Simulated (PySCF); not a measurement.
# IO4⁻ under other conditions

How does IO4⁻ answer to another spin, charge, distance or environment?

Method: each script names its method and basis; program: PySCF 2.14.0.

3 further runs of the same task are left out: 1 for a known fault of the program, 2 that didn't finish.

## Step 1: Starting geometry

IO4⁻: 5 atoms, charge -1, spin multiplicity 1.

Bond lengths: I1–O2 1.784 Å, I1–O3 1.784 Å, I1–O4 1.784 Å, I1–O5 1.784 Å. Angles: O2–I1–O3 109.5°, O2–I1–O4 109.5°, O2–I1–O5 109.5°, O3–I1–O4 109.5°, O3–I1–O5 109.5°, O4–I1–O5 109.5°.

Geometry (Å):

```
I     0.0000    0.0000    0.0000
O    -0.0017    1.4568   -1.0301
O     0.0000   -1.4568   -1.0301
O     1.4576    0.0008    1.0289
O    -1.4559   -0.0008    1.0313
```

## Step 2: The base run

input.py reads:

```python
from pyscf import gto, scf, tdscf

mol = gto.M(
    atom='I 0 0 0; O -0.0017 1.4568 -1.0301; O 0 -1.4568 -1.0301; O 1.4576 0.0008 1.0289; O -1.4559 -0.0008 1.0313',
    basis='x2c-svpall',
    charge=-1,
    spin=0,
    symmetry=True,
    verbose=4,
)
mf = scf.RHF(mol)
mf = mf.sfx2c1e()
mf.kernel()
td = tdscf.TDA(mf)
td.nstates = 4
td.kernel()
td.analyze()
mf.dip_moment()
print('orbital energies (hartree):', mf.mo_energy[..., max(0, mol.nelec[1]-3):mol.nelec[0]+3].round(4))
```

Launch:

```console
$ OMP_NUM_THREADS=1 python input.py
```

Its log is not repeated here.

Base result: E(SCF) = -7411.121403 Eh, 9 cycles, excitations 6.18, 6.18, 6.18, 7.01 eV.

The dipole of an ion depends on the origin.

## Step 3: Electric field -0.01 a.u.

Run 1 changes electric field: none → -0.01 a.u.; point-group symmetry: on → off.

input.py reads:

```python
from pyscf import gto, scf, tdscf

mol = gto.M(
    atom='I 0 0 0; O -0.0017 1.4568 -1.0301; O 0 -1.4568 -1.0301; O 1.4576 0.0008 1.0289; O -1.4559 -0.0008 1.0313',
    basis='x2c-svpall',
    charge=-1,
    spin=0,
    verbose=4,
)
mf = scf.RHF(mol)
mf = mf.sfx2c1e()
field = -0.01  # electric field along z, atomic units
h = mf.get_hcore() + field*mol.intor('int1e_r')[2]
mf.get_hcore = lambda *args: h
e_nuc = mol.energy_nuc() - field*mol.atom_charges() @ mol.atom_coords()[:, 2]
mf.energy_nuc = lambda *args: e_nuc
mf.kernel()
td = tdscf.TDA(mf)
td.nstates = 4
td.kernel()
td.analyze()
mf.dip_moment()
print('orbital energies (hartree):', mf.mo_energy[..., max(0, mol.nelec[1]-3):mol.nelec[0]+3].round(4))
```

Launch:

```console
$ OMP_NUM_THREADS=1 python input.py
```

## Step 4: Coordinates × 1.225

Run 2 changes geometry: coordinates × 0.98 → coordinates × 1.225.

input.py: that of step 2 with these lines changed.

```diff
@@ -3,3 +3,3 @@
 mol = gto.M(
-    atom='I 0 0 0; O -0.0017 1.4568 -1.0301; O 0 -1.4568 -1.0301; O 1.4576 0.0008 1.0289; O -1.4559 -0.0008 1.0313',
+    atom='I 0 0 0; O -0.0021 1.821 -1.2876; O 0 -1.821 -1.2876; O 1.8219 0.001 1.2861; O -1.8199 -0.001 1.2891',
     basis='x2c-svpall',
```

## Step 5: Coordinates × 0.5

Run 3 changes geometry: coordinates × 0.98 → coordinates × 0.5.

input.py: that of step 2 with these lines changed.

```diff
@@ -3,3 +3,3 @@
 mol = gto.M(
-    atom='I 0 0 0; O -0.0017 1.4568 -1.0301; O 0 -1.4568 -1.0301; O 1.4576 0.0008 1.0289; O -1.4559 -0.0008 1.0313',
+    atom='I 0 0 0; O -0.0008 0.7432 -0.5255; O 0 -0.7432 -0.5255; O 0.7437 0.0004 0.525; O -0.7428 -0.0004 0.5262',
     basis='x2c-svpall',
```

## Step 6: Coordinates × 0.862

Run 4 changes geometry: coordinates × 0.98 → coordinates × 0.862.

input.py: that of step 2 with these lines changed.

```diff
@@ -3,3 +3,3 @@
 mol = gto.M(
-    atom='I 0 0 0; O -0.0017 1.4568 -1.0301; O 0 -1.4568 -1.0301; O 1.4576 0.0008 1.0289; O -1.4559 -0.0008 1.0313',
+    atom='I 0 0 0; O -0.0015 1.2814 -0.906; O 0 -1.2814 -0.906; O 1.2821 0.0007 0.905; O -1.2806 -0.0007 0.9071',
     basis='x2c-svpall',
```

What does the calculation give? Wanted: for each run, E(SCF); from base; gap; after the SCF.

**Answer**, as computed:

```tsv
run	E(SCF) (hartree)	from base (eV)	cycles	gap (eV)	after the SCF
base	-7411.121403	0	9	15.79	lowest root found 6.18 eV
electric field -0.01 a.u.	-7411.123199	not comparable	11	15.65	lowest root found 6.05 eV
coordinates × 1.225	-7410.950350	+4.6546	10	12.48	lowest root found 1.40 eV
coordinates × 0.5 (poor choice)	-7391.927214	+522.3005	10	8.49	lowest root found 1.81 eV
coordinates × 0.862	-7410.899332	+6.0428	9	18.48	lowest root found 10.06 eV
```

In words: The largest comparable shift of the SCF energy, +522.300 eV, comes with the run “coordinates × 0.5”. With coordinates × 1.225 the frontier gap moves by over 1.5 eV, which can mean another electronic state rather than the bond length alone. With coordinates × 0.5 the frontier gap moves by over 1.5 eV, which can mean another electronic state rather than the bond length alone. With coordinates × 0.862 the frontier gap moves by over 1.5 eV, which can mean another electronic state rather than the bond length alone. Rows marked «poor choice» come from settings spoiled on purpose.

Timing: 5 timed runs behind this (inputs of 5 atoms) took 15 to 28 s of wall time each (median 22 s), on one thread of Arm Neoverse N1. The hosts were shared with other jobs, which can slow a run.
